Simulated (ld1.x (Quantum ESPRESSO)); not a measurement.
# Promethium: generating and testing a PAW potential, part 2 of 2

Task: generate the file, and judge it by its errors in other configurations, its logarithmic derivatives, its ghosts and its cutoff.

ld1.x (Quantum ESPRESSO) 7.5; PBE, scalar-relativistic. Earlier steps stand in the parts before.

### 3 Testing the new file in other configurations

Pm.test.in reads:

```
 &input
   title='Pm', zed=61., rel=1, dft='PBE', iswitch=2,
   config='[Xe] 4f5 5d0 6s1.5 6p0'
 /
 &test
   file_pseudo='Pm.UPF', nconf=8,
   configts(1)='4d10 4f5 5s2 5p6 5d0 6s1.5 6p0',
   configts(2)='4d10 4f5 5s2 5p6 5d0 6s2 6p0',
   configts(3)='4d10 4f5 5s2 5p6 5d0 6s1 6p0',
   configts(4)='4d10 4f5 5s2 5p6 5d0 6s0 6p0',
   configts(5)='4d10 4f4 5s2 5p6 5d0 6s2 6p0',
   configts(6)='4d10 4f5 5s2 5p5 5d0 6s2 6p0',
   configts(7)='4d10 4f5 5s2 5p6 5d0 6s0 6p1',
   configts(8)='4d10 4f5 5s2 5p6 5d0 6s0 6p2'
 /
```

Command:

```
$ ld1.x < Pm.test.in > Pm.test.out
```

Pm.test.out, the pseudopotential blocks, each with the warnings that came before it:

```text
     ---------------------- Testing the pseudopotential ----------------------

     Pm
     scalar relativistic calculation

     atomic number is 61.00   valence charge is 25.00
     dft =SLA  PW   PBX  PBC   lsd =0 sic =0 latt =0  beta=0.20 tr2=1.0E-14
     mesh =1259 r(mesh) = 100.89962 xmin = -7.00 dx = 0.01250

     n l     nl             e AE (Ry)        e PS (Ry)    De AE-PS (Ry)
     3 2     4D   1(10.00)       -9.23197       -9.23172       -0.00025
     4 3     4F   1( 5.00)       -0.36809       -0.36786       -0.00023
     1 0     5S   1( 2.00)       -3.28977       -3.28974       -0.00004
     2 1     5P   1( 6.00)       -1.87832       -1.87817       -0.00015
     4 2     5D   1( 0.00)       -0.32406       -0.32403       -0.00003
     2 0     6S   1( 1.50)       -0.42999       -0.43000        0.00001
     3 1     6P   1( 0.00)       -0.23267       -0.23272        0.00005

     eps = 6.1E-15  iter = 19

     Etot =  -20040.967306 Ry,  -10020.483653 Ha, -272671.251053 eV
     Etotps =  -973.610925 Ry,    -486.805463 Ha,  -13246.651471 eV

     Ekin =     860.328779 Ry,     430.164390 Ha,   11705.369355 eV
     Encl =   -1854.223946 Ry,    -927.111973 Ha,  -25228.001987 eV
     Ehrt =     477.409021 Ry,     238.704510 Ha,    6495.480628 eV
     Ecxc =    -457.124779 Ry,    -228.562390 Ha,   -6219.499468 eV
     (Ecc =     -32.964733 Ry,     -16.482366 Ha,    -448.508039 eV)

     ---------------------- End of pseudopotential test ----------------------

     ---------------------- Testing the pseudopotential ----------------------

     Pm
     [...]
     n l     nl             e AE (Ry)        e PS (Ry)    De AE-PS (Ry)
     3 2     4D   1(10.00)       -9.02252       -9.02928        0.00677  !
     4 3     4F   1( 5.00)       -0.15819       -0.16463        0.00644  !
     1 0     5S   1( 2.00)       -3.07751       -3.07728       -0.00024
     2 1     5P   1( 6.00)       -1.66629       -1.66930        0.00301
     4 2     5D   1( 0.00)       -0.13249       -0.13312        0.00063
     2 0     6S   1( 2.00)       -0.26032       -0.26002       -0.00030
     3 1     6P   1( 0.00)       -0.08965       -0.08919       -0.00046

     eps = 9.3E-15  iter = 27

     Etot =  -20041.139296 Ry,  -10020.569648 Ha, -272673.591103 eV
     Etotps =  -973.782903 Ry,    -486.891451 Ha,  -13248.991342 eV
     dEtot_ae =      -0.171990 Ry
     dEtot_ps =      -0.171977 Ry,   Delta E=      -0.000013 Ry

     [...]
     ---------------------- End of pseudopotential test ----------------------

     ---------------------- Testing the pseudopotential ----------------------

     Pm
     [...]
     n l     nl             e AE (Ry)        e PS (Ry)    De AE-PS (Ry)
     3 2     4D   1(10.00)       -9.46285       -9.45400       -0.00885  !
     4 3     4F   1( 5.00)       -0.59916       -0.59089       -0.00827  !
     1 0     5S   1( 2.00)       -3.52342       -3.52354        0.00012
     2 1     5P   1( 6.00)       -2.11112       -2.10746       -0.00366
     4 2     5D   1( 0.00)       -0.53395       -0.53310       -0.00085
     2 0     6S   1( 1.00)       -0.61079       -0.61141        0.00062
     3 1     6P   1( 0.00)       -0.38764       -0.38905        0.00141

     eps = 7.8E-15  iter = 26

     Etot =  -20040.707645 Ry,  -10020.353822 Ha, -272667.718180 eV
     Etotps =  -973.351006 Ry,    -486.675503 Ha,  -13243.115083 eV
     dEtot_ae =       0.259661 Ry
     dEtot_ps =       0.259920 Ry,   Delta E=      -0.000258 Ry

     [...]
     ---------------------- End of pseudopotential test ----------------------

     BEWARE! Errors in PS-KS equations
     Warning: n=1, l=0 expected 0 nodes, found 1
     Warning: n=2, l=0 expected 1 nodes, found 5
     Warning: n=2, l=1 expected 0 nodes, found 2
     ---------------------- Testing the pseudopotential ----------------------

     Pm
     [...]
     n l     nl             e AE (Ry)        e PS (Ry)    De AE-PS (Ry)
     3 2     4D   1(10.00)       -9.98083       -9.83825       -0.14258  !
     4 3     4F   1( 5.00)       -1.11651       -1.04366       -0.07285  !
     1 0     5S   1( 2.00)       -4.04600       -4.01083       -0.03517  !
     2 1     5P   1( 6.00)       -2.62929       -1.02392       -1.60536  !
     4 2     5D   1( 0.00)       -0.99993       -0.99993        0.00000
     2 0     6S   1( 0.00)       -0.99884       -0.99884        0.00000
     3 1     6P   1( 0.00)       -0.71435       -0.71435        0.00000

     eps = 6.4E-15  iter = 54

     Etot =  -20039.903542 Ry,  -10019.951771 Ha, -272656.777802 eV
     Etotps =  -509.690509 Ry,    -254.845254 Ha,   -6934.692648 eV
     dEtot_ae =       1.063764 Ry
     dEtot_ps =     463.920417 Ry,   Delta E=    -462.856652 Ry

     [...]
     ---------------------- End of pseudopotential test ----------------------
```

5 tests gave no usable energy difference (4d10 4f5 5s2 5p6 5d0 6s0 6p0; 4d10 4f4 5s2 5p6 5d0 6s2 6p0; 4d10 4f5 5s2 5p5 5d0 6s2 6p0; 4d10 4f5 5s2 5p6 5d0 6s0 6p1; others); the test run stopped with "negative rho".

Energies count from the reference configuration 4d10 4f5 5s2 5p6 5d0 6s1.5 6p0; the error is all-electron less pseudo.

| valence configuration | charge | ΔE all-electron (eV) | error AE − PS (meV) |
| --- | --- | --- | --- |
| 4d10 4f5 5s2 5p6 5d0 6s2 6p0 | 0 | -2.340 | -0.2 |
| 4d10 4f5 5s2 5p6 5d0 6s1 6p0 | +1 | 3.533 | -3.5 |

### 4 Logarithmic derivatives

Taken from the files of the generation run. The phase is arctan(r·u′/u) with u = r·R, unwrapped, with energies in Ry. A pole is an energy at which the radial function vanishes at the test radius. The pseudo phase is shifted by a multiple of π to meet the all-electron one at the reference energy. Levels narrower than the energy grid can be missing from the poles. Left out: s, p, where the overlap operator is not positive , so their phases aren't trusted. The last column is the largest difference on the grid between −1 and +1 Ry.

| channel | radius (bohr) | reference (Ry) | poles AE | poles PS | window around the reference with phases within 0.05 rad (Ry) | largest difference near zero (rad) |
| --- | --- | --- | --- | --- | --- | --- |
| d | 2.99 | -0.32 | 0.51 | 0.51 | the whole range | 0.000 |
| f | 2.99 | -0.37 | -0.32, 3.20 | -0.32, 3.20 | the whole range | 0.002 |

Phases (rad) along the scan:

| E (Ry) | f AE | f PS | d AE | d PS |
| --- | --- | --- | --- | --- |
| -11.00 | 1.472 | 1.472 | 1.468 | 1.468 |
| -10.52 | 1.470 | 1.470 | 1.466 | 1.466 |
| -10.04 | 1.467 | 1.467 | 1.463 | 1.463 |
| -9.56 | 1.465 | 1.465 | 1.460 | 1.460 |
| -9.08 | 1.462 | 1.462 | 1.457 | 1.457 |
| -8.60 | 1.459 | 1.459 | 1.454 | 1.454 |
| -8.12 | 1.456 | 1.456 | 1.450 | 1.450 |
| -7.64 | 1.453 | 1.453 | 1.446 | 1.446 |
| -7.16 | 1.449 | 1.449 | 1.442 | 1.442 |
| -6.68 | 1.445 | 1.445 | 1.437 | 1.437 |
| -6.20 | 1.440 | 1.440 | 1.432 | 1.432 |
| -5.72 | 1.435 | 1.435 | 1.425 | 1.425 |
| -5.24 | 1.430 | 1.430 | 1.418 | 1.418 |
| -4.76 | 1.423 | 1.423 | 1.410 | 1.410 |
| -4.28 | 1.416 | 1.416 | 1.400 | 1.400 |
| -3.80 | 1.407 | 1.407 | 1.388 | 1.388 |
| -3.32 | 1.397 | 1.397 | 1.373 | 1.373 |
| -2.84 | 1.385 | 1.385 | 1.353 | 1.353 |
| -2.36 | 1.369 | 1.369 | 1.325 | 1.325 |
| -1.88 | 1.349 | 1.349 | 1.282 | 1.282 |
| -1.40 | 1.319 | 1.319 | 1.205 | 1.205 |
| -0.92 | 1.267 | 1.267 | 1.009 | 1.009 |
| -0.44 | 0.767 | 0.769 | -0.070 | -0.069 |
| 0.04 | -1.887 | -1.887 | -1.339 | -1.339 |
| 0.52 | -2.062 | -2.062 | -1.575 | -1.575 |
| 1.00 | -2.485 | -2.485 | -1.686 | -1.685 |
| 1.48 | -3.699 | -3.699 | -1.784 | -1.783 |
| 1.96 | -4.362 | -4.362 | -1.924 | -1.921 |
| 2.44 | -4.569 | -4.569 | -2.255 | -2.243 |
| 2.92 | -4.670 | -4.670 | -3.361 | -3.317 |
| 3.40 | -4.739 | -4.739 | -4.217 | -4.200 |
| 3.88 | -4.800 | -4.799 | -4.461 | -4.453 |
| 4.36 | -4.870 | -4.868 | -4.567 | -4.561 |
| 4.84 | -4.982 | -4.976 | -4.627 | -4.623 |

### 5 Plane-wave convergence, by spherical Bessel functions

This step uses the generator's waves and projectors in a separate script. Basis: spherical Bessel functions vanishing at 20 bohr, q² up to the cutoff; potential fixed at the reference.

No cutoffs are read. The overlap operator is not positive in s, p (lowest eigenvalue -0.478), so the test is not defined there. The ghost test is not conclusive.

### 6 Summary of results

The summary covers parts 1 to 2.

| quantity | value |
| --- | --- |
| cutoffs | not determined |
| bound ghosts | not determined |
| largest test error (AE − PS) | -3.5 meV, for 4d10 4f5 5s2 5p6 5d0 6s1 6p0 (5 tests unsolved) |
| largest phase difference near zero energy, channels read | 0.002 rad |
| lowest eigenvalue of the overlap (Bessel basis) | -0.478 (s) |

The overlap operator is not positive definite in s, p, so a plane-wave run would break down once the basis is large enough. The worst unpolarised test, 4d10 4f5 5s2 5p6 5d0 6s1 6p0, is off by 3.5 meV on 3.5 eV; by total energies transferability rates as very good where solved. The test run broke off, so later configurations gave nothing; the verdict rests on few tests. No cutoffs are read. Ghosts could not be judged. Near zero energy the phases of the channels with partial waves that could be evaluated agree within 0.002 rad. All of this concerns the isolated atom, not yet a solid.

Timing: the run behind this took 2.8 s of wall time on one thread of Arm Neoverse V2. The machine was shared with other jobs, which can slow a run.
